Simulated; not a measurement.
# A free layer of EuIBr

Method: DFT PBE+U+D3(BJ), scalar-relativistic, plane waves, PAW.

### 1 The structure to begin with

The structure is trigonal, space group P3m1 (No. 156). Conventional cell: a = 4.565 Å, b = 4.565 Å, c = 32.000 Å, α = 90.00°, β = 90.00°, γ = 120.00°. Around Eu (site symmetry 3m) lie 3 Br at 3.05 Å and 3 I at 3.25 Å. Br (site symmetry 3m) is surrounded by 3 Eu at 3.05 Å. Around I (site symmetry 3m) lie 3 Eu at 3.25 Å.

As a file:

```cif
data_structure
_symmetry_space_group_name_H-M 'P3m1'
_symmetry_Int_Tables_number 156
_cell_length_a 4.5646
_cell_length_b 4.5646
_cell_length_c 32.0000
_cell_angle_alpha 90.000
_cell_angle_beta 90.000
_cell_angle_gamma 120.000
_cell_volume 577.42
loop_
_atom_site_label
_atom_site_type_symbol
_atom_site_symmetry_multiplicity
_atom_site_Wyckoff_symbol
_atom_site_fract_x
_atom_site_fract_y
_atom_site_fract_z
_atom_site_occupancy
Eu1 Eu 1 a 0.00000 0.00000 0.50371 1
Br1 Br 1 b 0.33333 0.66667 0.55184 1
I1 I 1 c 0.66667 0.33333 0.44445 1
```

The sheet was relaxed beforehand at this level: -19068.5162 eV a cell, gap on the mesh 3.31 eV, ionisation potential 6.13 eV (top face), 6.37 eV (bottom face), electron affinity 2.82 eV (top face), 3.07 eV (bottom face).

### 2 Field of +0.10 V/Å along the normal

The sheet is isolated along c: the input cuts the Coulomb interaction between periodic copies.

Contents of input.yaml:

```yaml
crystal:
  lattice:
    - [4.5646486238, 0.0, 0.0]
    - [-2.2823243119, 3.9531016675, 0.0]
    - [0.0, 0.0, 32.0]
  atoms:
    - { symbol: Eu, position: [0.0, 0.0, 0.503713674], spin: 7.59 }
    - { symbol: Br, position: [0.3333333333, 0.6666666667, 0.5518411653] }
    - { symbol: I, position: [0.6666666667, 0.3333333333, 0.4444451608] }
  periodic: [true, true, false]
basis:
  ecutwfc: 420
kpoints:
  mp_grid: { grid: [6, 6, 1] }
  band_path:
    path:
      - [0, 0, 0]
      - [0.5, 0, 0]
      - [0.3333333333333, 0.3333333333333, 0]
      - [0, 0, 0]
    npoints: 8
hamiltonian:
  xc: pbe
  dispersion: d3bj
  hubbard: { sites: [{ species: Eu, l: f, u_eff: 6.0 }] }
scf:
  occupations: { method: gaussian, width: 0.02 }
  lower_state_search: "off"
output:
  forces: true
  stress: true
  eigenvalues: true
  hubbard: { sites: [{ species: Eu, l: f }] }
  populations: true
magnetization:
  spin_polarized: true
efield:
  axis: 3
  amplitude: 0.1
```

Run with:

```bash
> dft run input.yaml --threads 4 --pin off --max-ram 10240MiB --backend cpu --events-out ev --progress --plain --runs-dir out
```

Q: Estimate wall time and peak memory on 4 threads of Intel Xeon at 2.50GHz (Skylake/Cascade Lake), shared host.

About 58 s, with a peak of 1.3 GiB.
